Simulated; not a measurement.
# InB2: the cost of one run

Program: an electronic-structure code. Level of theory: DFT r2SCAN, scalar-relativistic, plane waves, PAW. These are calculated values, not measurements.

## 1. The system as given

The structure is tetragonal, space group I4/mmm (No. 139). The conventional cell has a = 3.628 Å, b = 3.628 Å, c = 5.950 Å, α = 90.00°, β = 90.00°, γ = 90.00°. Around In (site symmetry 4/mmm) lie 10 B at 2.42 to 2.62 Å. Around B (site symmetry 4mm) lie 1 B at 1.11 Å.

Structure file:

```xyz
3
Lattice="-1.8138 1.8138 2.9748 1.8138 -1.8138 2.9748 1.8138 1.8138 -2.9748" Properties=species:S:1:pos:R:3 pbc="T T T"
In    0.0000    0.0000    0.0000
B     0.0000    0.0000    3.5281
B     0.0000    0.0000    2.4215
```

This is candidate A: CaC2 type (I4/mmm, No. 139).

(A quick probe on a coarse mesh, which set the mesh and smearing, is not shown.)

## 3. A loose first relaxation (candidate A)

Input file input.yaml:

```yaml
crystal:
  lattice:
    - [-1.8137760935, 1.8137760935, 2.9747793]
    - [1.8137760935, -1.8137760935, 2.9747793]
    - [1.8137760935, 1.8137760935, -2.9747793]
  atoms:
    - { symbol: In, position: [0.0, 0.0, 0.0] }
    - { symbol: B, position: [0.593, 0.593, 0.0] }
    - { symbol: B, position: [0.407, 0.407, 0.0] }
basis:
  ecutwfc: 500
kpoints:
  mp_grid: { grid: [6, 6, 6] }
hamiltonian:
  xc: r2scan
scf:
  occupations: { method: gaussian, width: 0.1 }
  lower_state_search: "off"
output:
  forces: true
  stress: true
  eigenvalues: true
relax:
  adjacent_minimum: "off"
  f_tol: 0.04
  max_steps: 70
  cell: { stress_tol: 0.4 }
```

Started as:

```sh
> dft run input.yaml --threads 1 --pin off --max-ram 2560MiB --backend cpu --events-out ev --progress --plain --runs-dir out
```

What time and memory should one allow on 1 thread of Arm Neoverse V1, shared host?

About 27 s, with a peak of 0.43 GiB.
